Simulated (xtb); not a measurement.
# C2H5BSe (SMILES C=CB[SeH]) at GFN1-xTB

Aim: the solvation energy at fixed shape (ALPB, dioxane) of C2H5BSe at GFN1-xTB, from 2 runs. 

The results are computed with xtb 6.7.1.

2 further runs of the same task are left out: 2 set aside as unsound or not needed.

**1. The molecule**

C2H5BSe has 9 atoms, charge 0, and is taken as a singlet. As SMILES, `C=CB[SeH]`. The shape was relaxed beforehand at GFN2-xTB. This is one conformer, not always the lowest.

Bond lengths: C1–C2 1.333 Å, C2–B3 1.543 Å, B3–Se4 1.890 Å, C1–H5 1.078 Å, C1–H6 1.079 Å, C2–H7 1.088 Å, B3–H8 1.170 Å, Se4–H9 1.447 Å. Angles: C1–C2–B3 123.8°, C2–B3–Se4 121.3°, C1–C2–H7 117.0°, B3–C2–H7 119.2°, C2–C1–H5 121.2°, C2–C1–H6 122.8°, C2–B3–H8 122.0°, Se4–B3–H8 116.7°, B3–Se4–H9 98.8°, H5–C1–H6 116.0°.

**2. Energy and gradient at GFN1-xTB**

File struc.xyz:

```xyz
9
start
C     -1.283350     0.926910     0.348410
C     -0.059060     0.431180     0.171940
B      0.222530    -0.982690    -0.376730
Se     1.989900    -1.609880    -0.612430
H     -2.160550     0.346450     0.110980
H     -1.462190     1.920430     0.730550
H      0.778160     1.076020     0.431830
H     -0.639960    -1.717560    -0.668830
H      2.703120    -0.437160    -0.153020
```

Run with:

```bash
$ xtb struc.xyz --gfn1 --json --grad > out.txt 2> xtb.err
```

Output:

```text
* xtb version 6.7.1
[...]
[WARNING] Please study the warnings concerning your input carefully
-1- prog_main_parseArguments: The use of '--gfn1' is discouraged, please use '--gfn 1' next time
########################################################################
[...]
          :  # basis functions                  32          :
[...]
          :  # electrons                        22          :
[...]
          :  Hamiltonian                  GFN1-xTB          :
[...]
          :  net charge                          0          :
          :  unpaired electrons                  0          :
[...]
   *** convergence criteria satisfied after 10 iterations ***
[...]
         ::                     SUMMARY                     ::
         :::::::::::::::::::::::::::::::::::::::::::::::::::::
         :: total energy             -11.656731916652 Eh    ::
         :: gradient norm              0.015784740576 Eh/a0 ::
         :: HOMO-LUMO gap              3.311204891898 eV    ::
         ::.................................................::
         :: SCC energy               -11.806272751142 Eh    ::
         :: -> electrostatic           0.001777940074 Eh    ::
         :: repulsion energy           0.152415454424 Eh    ::
         :: dispersion energy         -0.002874619934 Eh    ::
         :: halogen bond corr.         0.000000000000 Eh    ::
         :: add. restraining           0.000000000000 Eh    ::
         :: total charge              -0.000000000000 e     ::
         :::::::::::::::::::::::::::::::::::::::::::::::::::::
[...]
        11        2.0000           -0.4069798             -11.0745 (HOMO)
        12                         -0.2852952              -7.7633 (LUMO)
[...]
     #   Z sym  total        # sym  WBO       # sym  WBO       # sym  WBO
 ---------------------------------------------------------------------------
     1   6 C    3.995 --     2 C    1.912     5 H    0.980     6 H    0.980
     2   6 C    3.974 --     1 C    1.912     3 B    1.077     7 H    0.971
     3   5 B    3.452 --     4 Se   1.335     2 C    1.077     8 H    0.965
     4  34 Se   2.388 --     3 B    1.335     9 H    0.978
     5   1 H    1.008 --     1 C    0.980
     6   1 H    1.008 --     1 C    0.980
     7   1 H    1.006 --     2 C    0.971
     8   1 H    0.989 --     3 B    0.965
     9   1 H    1.007 --     4 Se   0.978
 ---------------------------------------------------------------------------
[...]
          | TOTAL ENERGY              -11.656731916652 Eh   |
          | GRADIENT NORM               0.015784740576 Eh/α |
          | HOMO-LUMO GAP               3.311204891898 eV   |
           -------------------------------------------------
[...]
```

Standard error:

```text
normal termination of xtb
```

It took 0.021 s on 1 thread of AMD EPYC 9R45 (Zen 5), shared host.

**3. Energy and one-electron properties at GFN1-xTB (ALPB dioxane)**

File geo.gen:

```
9 C
 C B Se H
   1  1     -1.28335000      0.92691000      0.34841000
   2  1     -0.05906000      0.43118000      0.17194000
   3  2      0.22253000     -0.98269000     -0.37673000
   4  3      1.98990000     -1.60988000     -0.61243000
   5  4     -2.16055000      0.34645000      0.11098000
   6  4     -1.46219000      1.92043000      0.73055000
   7  4      0.77816000      1.07602000      0.43183000
   8  4     -0.63996000     -1.71756000     -0.66883000
   9  4      2.70312000     -0.43716000     -0.15302000
```

Run with:

```bash
$ xtb geo.gen --gfn 1 --alpb dioxane --acc 0.1 --vfukui --pop > run.log
```

Output, cut to the lines that bear on the results:

```text
* xtb version 6.7.1
[...]
      * Solvation model:               ALPB
        Solvent                        dioxane
[...]
        Solvent mass                       8.8110E+01 g/mol
[...]
          :  # basis functions                  32          :
[...]
          :  # electrons                        22          :
[...]
          :  Hamiltonian                  GFN1-xTB          :
[...]
          :  net charge                          0          :
          :  unpaired electrons                  0          :
[...]
   *** convergence criteria satisfied after 11 iterations ***
[...]
         ::                     SUMMARY                     ::
         :::::::::::::::::::::::::::::::::::::::::::::::::::::
         :: total energy             -11.664165086699 Eh    ::
         :: total w/o Gsasa/hb       -11.657807835450 Eh    ::
         :: gradient norm              0.016608224307 Eh/a0 ::
         :: HOMO-LUMO gap              3.281944743164 eV    ::
         ::.................................................::
         :: SCC energy               -11.813705921188 Eh    ::
         :: -> electrostatic           0.002160889437 Eh    ::
         :: -> Gsolv                  -0.007544531713 Eh    ::
         ::    -> Gelec               -0.001187280464 Eh    ::
         ::    -> Gsasa               -0.008920181089 Eh    ::
         ::    -> Ghb                 -0.000067369617 Eh    ::
         ::    -> Gshift               0.002630299458 Eh    ::
         :: repulsion energy           0.152415454424 Eh    ::
         :: dispersion energy         -0.002874619934 Eh    ::
         :: halogen bond corr.         0.000000000000 Eh    ::
[...]
        11        2.0000           -0.4072792             -11.0826 (HOMO)
        12                         -0.2866699              -7.8007 (LUMO)
[...]
          | TOTAL ENERGY              -11.664165086699 Eh   |
          | GRADIENT NORM               0.016608224307 Eh/α |
          | HOMO-LUMO GAP               3.281944743164 eV   |
           -------------------------------------------------
[...]
```

Standard error:

```text
normal termination of xtb
```

Run time: 0.029 s. Hardware: 1 thread of AMD EPYC 9R45 (Zen 5), shared host.

Atomic charges (e):

| atom | Mulliken | CM5 |
| --- | --- | --- |
| C1 | -0.038 | -0.135 |
| C2 | -0.116 | -0.109 |
| B3 | +0.114 | -0.163 |
| Se4 | -0.008 | +0.023 |
| H5 | +0.029 | +0.084 |
| H6 | +0.031 | +0.084 |
| H7 | +0.021 | +0.081 |
| H8 | -0.093 | +0.018 |
| H9 | +0.060 | +0.116 |

**4. Summary of results**

Level: GFN1-xTB.

| quantity | value |
| --- | --- |
| gas phase: total energy | -11.65673 Eh |
| gas phase: dipole moment | 0.83 D |
| gas phase: HOMO energy | -11.07 eV |
| gas phase: LUMO energy | -7.76 eV |
| gas phase: HOMO–LUMO gap | 3.31 eV |
| gas phase: dispersion energy | -7.55 kJ/mol |
| gas phase: largest force on an atom | 0.579 eV/Å |
| ALPB, dioxane: total energy | -11.66417 Eh |
| ALPB, dioxane: dipole moment | 0.97 D |
| ALPB, dioxane: HOMO energy | -11.08 eV |
| ALPB, dioxane: LUMO energy | -7.80 eV |
| ALPB, dioxane: HOMO–LUMO gap | 3.28 eV |
| ALPB, dioxane: dispersion energy | -7.55 kJ/mol |
| ALPB, dioxane: solvent term in the energy | -19.8 kJ/mol |
| energy change from gas to solvent at fixed shape | -0.202 eV |

What this shows: The solvent model (ALPB, dioxane) lowers the energy by 0.20 eV (−4.7 kcal/mol) at the same shape. The largest force (gas phase) is 0.58 eV/Å: the shape isn't a stationary point for this species at this level.
